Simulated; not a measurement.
# ThOs2Ge2 (ThCr2Si2 type): a single-point run

The task is a single-point run on ThOs2Ge2 (ThCr2Si2 type). The structure is shown as the input types it.

Method: Kohn-Sham DFT, with the functional, basis and potentials that each input names.

2 further runs of the same task are left out: 2 set aside as unsound or not needed.

## (1) The system as given

The structure is tetragonal, space group I4/mmm (No. 139). Conventional cell: a = 4.274 Å, b = 4.274 Å, c = 9.916 Å, α = 90.00°, β = 90.00°, γ = 90.00°. Around Th (site symmetry 4/mmm) lie 8 Os at 3.27 Å and 10 Ge at 3.28 to 3.70 Å. Os (site symmetry -4m2) is surrounded by 4 Ge at 2.46 Å. Ge (site symmetry 4mm) has 4 Os at 2.46 Å and 1 Ge at 2.53 Å as nearest neighbours.

Structure file:

```cif
data_structure
_symmetry_space_group_name_H-M 'I4/mmm'
_symmetry_Int_Tables_number 139
_cell_length_a 4.2741
_cell_length_b 4.2741
_cell_length_c 9.9163
_cell_angle_alpha 90.000
_cell_angle_beta 90.000
_cell_angle_gamma 90.000
_cell_volume 181.15
loop_
_atom_site_label
_atom_site_type_symbol
_atom_site_symmetry_multiplicity
_atom_site_Wyckoff_symbol
_atom_site_fract_x
_atom_site_fract_y
_atom_site_fract_z
_atom_site_occupancy
Th1 Th 2 a 0.00000 0.00000 0.00000 1
Os1 Os 4 d 0.00000 0.50000 0.25000 1
Ge1 Ge 4 e 0.00000 0.00000 0.37267 1
```

## (2) The run

input.yaml reads:

```yaml
crystal:
  lattice:
    - [-2.137044143586, 2.137044143586, 4.9581694486]
    - [2.137044143586, -2.137044143586, 4.9581694486]
    - [2.137044143586, 2.137044143586, -4.9581694486]
  atoms:
    - { symbol: Th, position: [-1.024416589246e-34, 1.418193570259e-34, -1.436829505591e-35] }
    - { symbol: Os, position: [0.75, 0.25, 0.5] }
    - { symbol: Os, position: [0.25, 0.75, 0.5] }
    - { symbol: Ge, position: [0.3726705645704, 0.3726705645704, 2.571729927044e-34] }
    - { symbol: Ge, position: [0.6273294354296, 0.6273294354296, 1.698508260076e-34] }
basis:
  ecutwfc: 420
  ecutrho_ratio: 4
kpoints:
  mp_grid: { grid: [8, 8, 8] }
hamiltonian:
  xc: pbe
  pseudopotentials: { kind: nc }
scf:
  occupations: { method: gaussian, width: 0.05 }
  max_iter: 80
output:
  forces: true
  stress: true
magnetization:
  spin_polarized: true
  spin_orbit: true
```

The run is started by

```bash
$ dft run input.yaml --threads 8 --pin off --max-ram 12288MiB --backend cpu --events-out ev --progress --plain --runs-dir out
```

The log of the run:

```text
Error: 2 input errors — fix all and re-run
  1. inconsistent input (magnetization.spin_orbit, magnetization.noncollinear): true requires noncollinear: true — spin–orbit coupling acts on 2-spinor wavefunctions; set both flags
  2. inconsistent input (magnetization.spin_orbit, hamiltonian.pseudopotentials.kind): true requires a fully-relativistic hamiltonian.pseudopotentials.kind (nc_fr or paw_fr), or kind: all_electron without datasets and paw, which then solves Dirac's equation on LAPW. paw_fr resolves this project's PAW files (source: dft) by j as it reads them
```

Run time: 0.03 s. Hardware: 8 threads of Arm Neoverse V1, shared host; peak memory 0.031 GiB.

## (3) Diagnosis

Nothing was computed: the input was turned down at the start. The line that matters: «2 input errors — fix all and re-run 1. inconsistent input (magnetization.spin_orbit, magnetization.noncollinear): true requires noncollinear: true — spin–orbit coupling acts on 2-spinor wavefunctions; set both flags»

The suspect setting: magnetization.spin_orbit is true. Spin-orbit coupling was asked of a set-up that can't carry it.

The cure: use fully relativistic files with non-collinear spin, or leave spin-orbit coupling out.

## (4) Results

| quantity | value |
| --- | --- |
| ending | refused |
| cause | spin-orbit request without its set-up |

**Reading.** Nothing from this run should be quoted.
